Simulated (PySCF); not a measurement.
# CH2I radical: EPR parameters

What do calculations give for the EPR parameters of CH2I radical (`[CH2]I`)?

Computed with PySCF 2.14.0 and routines of our own; the level stands in each step. Atoms count from 0.

## (1) The system as given

4 atoms, charge 0, multiplicity 2; geometry from: GFN2-xTB.

## (2) Optimising the geometry at PBE0-D3(BJ)/def2-SVP

The job: settings as JSON, then the geometry in Å.

```
{"job": {"xc": "PBE0", "basis": "def2-SVP", "d3": "d3bj", "grid": 1, "maxiter": 30, "shake": 0.01, "kind": "geom"}, "charge": 0, "multiplicity": 2}
C     -0.234850    -0.019730     0.075580
I      1.786210    -0.038160    -0.025640
H     -0.765870     0.948230    -0.035970
H     -0.747500    -0.915710    -0.046980
```

Launch:

```console
$ OMP_NUM_THREADS=1 python heavy_run.py task.json out
```

The driver reads the jobs from task.json and runs them one after another.

The log of the run:

```text
step   0  E = -336.87042573  max force = 0.047475
step   1  E = -336.87243080  max force = 0.007079
step   2  E = -336.87238649  max force = 0.005694
step   3  E = -336.87295730  max force = 0.000904
step   4  E = -336.87296603  max force = 0.000141
optimisation converged
```

It took 6.2 s on 1 thread of Arm Neoverse V2, shared host; peak memory 0.26 GiB.

Relaxation path: (the energy doesn't fall at every step)

```tsv
step	energy from step 0 (eV)	largest force component (eV/Å)
0	0.0000	2.4413
1	-0.0546	0.3640
2	-0.0534	0.2928
3	-0.0689	0.0465
4	-0.0691	0.0073
```

Close pairs (by a distance rule), those that changed most:

```tsv
bond	before (Å)	after (Å)	change (Å)
C0–H3	1.040	1.090	+0.050
C0–I1	2.024	2.044	+0.020
C0–H2	1.110	1.090	-0.020
```

The final coordinates are the input of the step that follows.

```tsv
at the end point	value
point group (found at 0.08 Å tolerance)	C2v
rotational constants (GHz, main isotopes)	272.7, 8.848, 8.570
dipole moment (D)	0.64
⟨S²⟩	0.756
```

## (3) EPR parameters: BP86/pcH-1 I:dyall-v2z (BP86), spin–orbit

The job: settings as JSON, then the geometry in Å.

```
{"job": {"kind": "hepr", "xc": "BP86", "basis": {"default": "pcH-1", "I": "dyall-v2z"}, "rel": "so"}, "charge": 0, "multiplicity": 2}
C     -0.241942    -0.005490     0.007326
I      1.797714    -0.010391    -0.126880
H     -0.743654     0.933660     0.239403
H     -0.774141    -0.943112    -0.152918
```

Method: BP86/pcH-1 I:dyall-v2z EPR parameters from three collinear SCF solutions, X2C with spin-orbit coupling, screened-nuclear two-electron part, Gaussian nuclei, gas phase.

The log of the run:

```text
spin-free SCF
coarse grid: 18152 points
cycle   1  E = -7155.7372431173  dE = -2.613e-01  |g| = 2.034e-01  |ddm| = 1.369e+00
cycle   2  E = -7155.6929878144  dE =  4.426e-02  |g| = 3.118e-01  |ddm| = 4.495e-01
cycle   3  E = -7155.7506807772  dE = -5.769e-02  |g| = 8.460e-02  |ddm| = 3.818e-01
cycle   4  E = -7155.7543759172  dE = -3.695e-03  |g| = 3.302e-02  |ddm| = 1.177e-01
cycle   5  E = -7155.7545995458  dE = -2.236e-04  |g| = 3.730e-03  |ddm| = 2.787e-02
cycle   6  E = -7155.7546076975  dE = -8.152e-06  |g| = 1.256e-03  |ddm| = 5.864e-03
final grid: 36000 points
cycle   7  E = -7155.7552351606  dE = -5.006e-06  |g| = 1.266e-03  |ddm| = 2.955e-03
cycle   8  E = -7155.7552343372  dE =  8.234e-07  |g| = 1.558e-03  |ddm| = 3.203e-03
cycle   9  E = -7155.7552356282  dE = -1.291e-06  |g| = 7.571e-04  |ddm| = 2.428e-03
cycle  10  E = -7155.7552359503  dE = -3.221e-07  |g| = 1.249e-04  |ddm| = 7.839e-04
cycle  11  E = -7155.7552359553  dE = -4.971e-09  |g| = 4.083e-05  |ddm| = 1.256e-04
converged SCF energy = -7155.7552359553
two-component SCF, magnetisation along principal axis 1
cycle   1  E = -7154.8211563923  dE = -7.155e+03  |FDS-SDF| = 1.220e+02
cycle   2  E = -7156.9934022347  dE = -2.172e+00  |FDS-SDF| = 8.163e-02
cycle   3  E = -7156.9933957892  dE =  6.445e-06  |FDS-SDF| = 1.885e-02
cycle   4  E = -7156.9933559415  dE =  3.985e-05  |FDS-SDF| = 1.548e-02
cycle   5  E = -7156.9934016859  dE = -4.574e-05  |FDS-SDF| = 8.116e-03
cycle   6  E = -7156.9934188868  dE = -1.720e-05  |FDS-SDF| = 6.945e-04
cycle   7  E = -7156.9934189330  dE = -4.622e-08  |FDS-SDF| = 7.043e-05
cycle   8  E = -7156.9934189343  dE = -1.282e-09  |FDS-SDF| = 9.460e-06
converged, E = -7156.9934189343
two-component SCF, magnetisation along principal axis 2
cycle   1  E = -7154.8211563923  dE = -7.155e+03  |FDS-SDF| = 1.220e+02
cycle   2  E = -7156.9934210609  dE = -2.172e+00  |FDS-SDF| = 8.164e-02
cycle   3  E = -7156.9934136003  dE =  7.461e-06  |FDS-SDF| = 1.892e-02
cycle   4  E = -7156.9933703487  dE =  4.325e-05  |FDS-SDF| = 1.590e-02
cycle   5  E = -7156.9934208258  dE = -5.048e-05  |FDS-SDF| = 8.148e-03
cycle   6  E = -7156.9934379443  dE = -1.712e-05  |FDS-SDF| = 6.913e-04
cycle   7  E = -7156.9934379897  dE = -4.542e-08  |FDS-SDF| = 7.114e-05
cycle   8  E = -7156.9934379910  dE = -1.319e-09  |FDS-SDF| = 8.855e-06
converged, E = -7156.9934379910
two-component SCF, magnetisation along principal axis 3
cycle   1  E = -7154.8211563924  dE = -7.155e+03  |FDS-SDF| = 1.220e+02
cycle   2  E = -7156.9933994190  dE = -2.172e+00  |FDS-SDF| = 8.163e-02
cycle   3  E = -7156.9933931805  dE =  6.238e-06  |FDS-SDF| = 1.884e-02
cycle   4  E = -7156.9933540724  dE =  3.911e-05  |FDS-SDF| = 1.539e-02
cycle   5  E = -7156.9933988061  dE = -4.473e-05  |FDS-SDF| = 8.108e-03
cycle   6  E = -7156.9934160206  dE = -1.721e-05  |FDS-SDF| = 6.947e-04
cycle   7  E = -7156.9934160669  dE = -4.630e-08  |FDS-SDF| = 7.050e-05
cycle   8  E = -7156.9934160683  dE = -1.362e-09  |FDS-SDF| = 9.252e-06
converged, E = -7156.9934160683

g tensor 1.98128 2.04697 2.07801   isotropic 2.03542

Hyperfine (MHz)
atom isotope      a_iso        A1        A2        A3
  0    13C       80.17       5.29      17.50     217.70
  1   127I      -55.38    -240.70    -192.43     266.99
  2     1H      -54.31     -89.01     -57.79     -16.15
  3     1H      -54.32     -89.00     -57.80     -16.16

Field gradients (au) and densities at the nuclei (bohr^-3)
atom        Vxx        Vyy        Vzz        centre      nuclear mean
  0 C     -0.0635    -0.2111     0.2746        126.678        126.676
  1 I     -3.7459    -7.0241    10.7700     246675.558     238799.504
  2 H     -0.1379    -0.1704     0.3083          0.471          0.471
  3 H     -0.1377    -0.1702     0.3079          0.471          0.471
without picture change
  1 I                           11.6886                    539162.055
```

Run time: 15 s. Hardware: 1 thread of Arm Neoverse V2, shared host; peak memory 0.45 GiB.

In short:

```tsv
quantity	value
g(iso)	2.0354
```

Mulliken spin populations:

```tsv
atom	value (e)
C0	0.96
I1	0.12
H2	-0.04
H3	-0.04
```

Orbitals, density, ELF and potential are computed afterwards from the orbital file.

ELF in a plane through or near 4 of the atoms.

Ten even steps from '0' (0.00) to '9' (1.00):
```
0000000000000000000000000000
0000000000000000000000000000
0000000000000000000000000000
0000013433100000110000000000
0000245665310004774100000000
0002467887520059999610000000
0003578888630279999830000000
0003677544542589999720000000
0003664343345679998410000000
0003543446348354653100000000
0003543366338354652100000000
0003664343345679998410000000
0003677544542589999720000000
0003578888630279999830000000
0002467887520159999610000000
0000245665310004774100000000
0000013433100000110000000000
0000000000000000000000000000
0000000000000000000000000000
0000000000000000000000000000
```
The map spans 8.8 Å across and 7.1 Å up, centred on the molecule. Atoms in the plane (x, y in Å): C0 (0.3, 0.0), I1 (-1.8, 0.0), H2 (0.8, 1.0), H3 (0.8, -1.0).

On the surface of density 0.002 e/bohr³ the electrostatic potential runs from -0.33 V near C0 to 1.19 V near I1.

The spin density lies nearest to C0 63 %; I1 18 %; H2, H3 about 9 % each.

## (4) EPR parameters: PBE/pcH-1 I:dyall-v2z (PBE), spin–orbit

The job: settings as JSON, then the geometry in Å.

```
{"job": {"kind": "hepr", "xc": "PBE", "basis": {"default": "pcH-1", "I": "dyall-v2z"}, "rel": "so"}, "charge": 0, "multiplicity": 2}
C     -0.241942    -0.005490     0.007326
I      1.797714    -0.010391    -0.126880
H     -0.743654     0.933660     0.239403
H     -0.774141    -0.943112    -0.152918
```

With the program's defaults for keys left out, this is: PBE/pcH-1 I:dyall-v2z EPR parameters from three collinear SCF solutions, X2C with spin-orbit coupling, screened-nuclear two-electron part, Gaussian nuclei, gas phase.

The log of the run:

```text
spin-free SCF
coarse grid: 18152 points
cycle   1  E = -7154.4390198047  dE = -2.612e-01  |g| = 2.320e-01  |ddm| = 1.366e+00
cycle   2  E = -7154.3890892784  dE =  4.993e-02  |g| = 3.282e-01  |ddm| = 4.722e-01
cycle   3  E = -7154.4508634664  dE = -6.177e-02  |g| = 1.094e-01  |ddm| = 4.276e-01
cycle   4  E = -7154.4574919853  dE = -6.629e-03  |g| = 3.570e-02  |ddm| = 1.416e-01
cycle   5  E = -7154.4577554745  dE = -2.635e-04  |g| = 4.014e-03  |ddm| = 3.125e-02
cycle   6  E = -7154.4577641861  dE = -8.712e-06  |g| = 1.412e-03  |ddm| = 6.293e-03
final grid: 36000 points
cycle   7  E = -7154.4587300431  dE = -7.382e-06  |g| = 4.502e-03  |ddm| = 3.352e-03
cycle   8  E = -7154.4587284939  dE =  1.549e-06  |g| = 1.966e-03  |ddm| = 3.946e-03
cycle   9  E = -7154.4587246991  dE =  3.795e-06  |g| = 3.194e-03  |ddm| = 5.764e-03
cycle  10  E = -7154.4587310007  dE = -6.302e-06  |g| = 3.766e-04  |ddm| = 3.437e-03
cycle  11  E = -7154.4587310652  dE = -6.457e-08  |g| = 3.591e-05  |ddm| = 3.803e-04
cycle  12  E = -7154.4587310655  dE = -3.147e-10  |g| = 1.015e-05  |ddm| = 3.220e-05
converged SCF energy = -7154.4587310655
two-component SCF, magnetisation along principal axis 1
cycle   1  E = -7153.5250518170  dE = -7.154e+03  |FDS-SDF| = 1.220e+02
cycle   2  E = -7155.6961126001  dE = -2.171e+00  |FDS-SDF| = 8.173e-02
cycle   3  E = -7155.6961062620  dE =  6.338e-06  |FDS-SDF| = 1.879e-02
cycle   4  E = -7155.6960675110  dE =  3.875e-05  |FDS-SDF| = 1.536e-02
cycle   5  E = -7155.6961117909  dE = -4.428e-05  |FDS-SDF| = 8.101e-03
cycle   6  E = -7155.6961290331  dE = -1.724e-05  |FDS-SDF| = 6.839e-04
cycle   7  E = -7155.6961290777  dE = -4.461e-08  |FDS-SDF| = 6.900e-05
cycle   8  E = -7155.6961290790  dE = -1.255e-09  |FDS-SDF| = 9.468e-06
converged, E = -7155.6961290790
two-component SCF, magnetisation along principal axis 2
cycle   1  E = -7153.5250518170  dE = -7.154e+03  |FDS-SDF| = 1.220e+02
cycle   2  E = -7155.6961313137  dE = -2.171e+00  |FDS-SDF| = 8.174e-02
cycle   3  E = -7155.6961239954  dE =  7.318e-06  |FDS-SDF| = 1.886e-02
cycle   4  E = -7155.6960819566  dE =  4.204e-05  |FDS-SDF| = 1.577e-02
cycle   5  E = -7155.6961308021  dE = -4.885e-05  |FDS-SDF| = 8.132e-03
cycle   6  E = -7155.6961479688  dE = -1.717e-05  |FDS-SDF| = 6.806e-04
cycle   7  E = -7155.6961480125  dE = -4.374e-08  |FDS-SDF| = 6.973e-05
cycle   8  E = -7155.6961480138  dE = -1.319e-09  |FDS-SDF| = 8.809e-06
converged, E = -7155.6961480138
two-component SCF, magnetisation along principal axis 3
cycle   1  E = -7153.5250518171  dE = -7.154e+03  |FDS-SDF| = 1.220e+02
cycle   2  E = -7155.6961094620  dE = -2.171e+00  |FDS-SDF| = 8.173e-02
cycle   3  E = -7155.6961033568  dE =  6.105e-06  |FDS-SDF| = 1.878e-02
cycle   4  E = -7155.6960654369  dE =  3.792e-05  |FDS-SDF| = 1.526e-02
cycle   5  E = -7155.6961085824  dE = -4.315e-05  |FDS-SDF| = 8.092e-03
cycle   6  E = -7155.6961258386  dE = -1.726e-05  |FDS-SDF| = 6.841e-04
cycle   7  E = -7155.6961258833  dE = -4.473e-08  |FDS-SDF| = 6.907e-05
cycle   8  E = -7155.6961258846  dE = -1.286e-09  |FDS-SDF| = 9.233e-06
converged, E = -7155.6961258846

g tensor 1.98128 2.04621 2.07798   isotropic 2.03516

Hyperfine (MHz)
atom isotope      a_iso        A1        A2        A3
  0    13C       90.22      15.45      27.29     227.92
  1   127I      -63.75    -248.21    -201.75     258.70
  2     1H      -55.95     -90.73     -59.44     -17.68
  3     1H      -55.96     -90.72     -59.45     -17.70

Field gradients (au) and densities at the nuclei (bohr^-3)
atom        Vxx        Vyy        Vzz        centre      nuclear mean
  0 C     -0.0608    -0.2106     0.2714        126.454        126.451
  1 I     -3.7446    -7.0238    10.7683     246307.446     238487.411
  2 H     -0.1375    -0.1699     0.3074          0.470          0.470
  3 H     -0.1373    -0.1697     0.3070          0.469          0.469
without picture change
  1 I                           11.6874                    538528.474
```

It took 15 s on 1 thread of Arm Neoverse V2, shared host; peak memory 0.45 GiB.

From this job:

```tsv
quantity	value
g(iso)	2.0352
```

(Continued in part 2 of 2.)
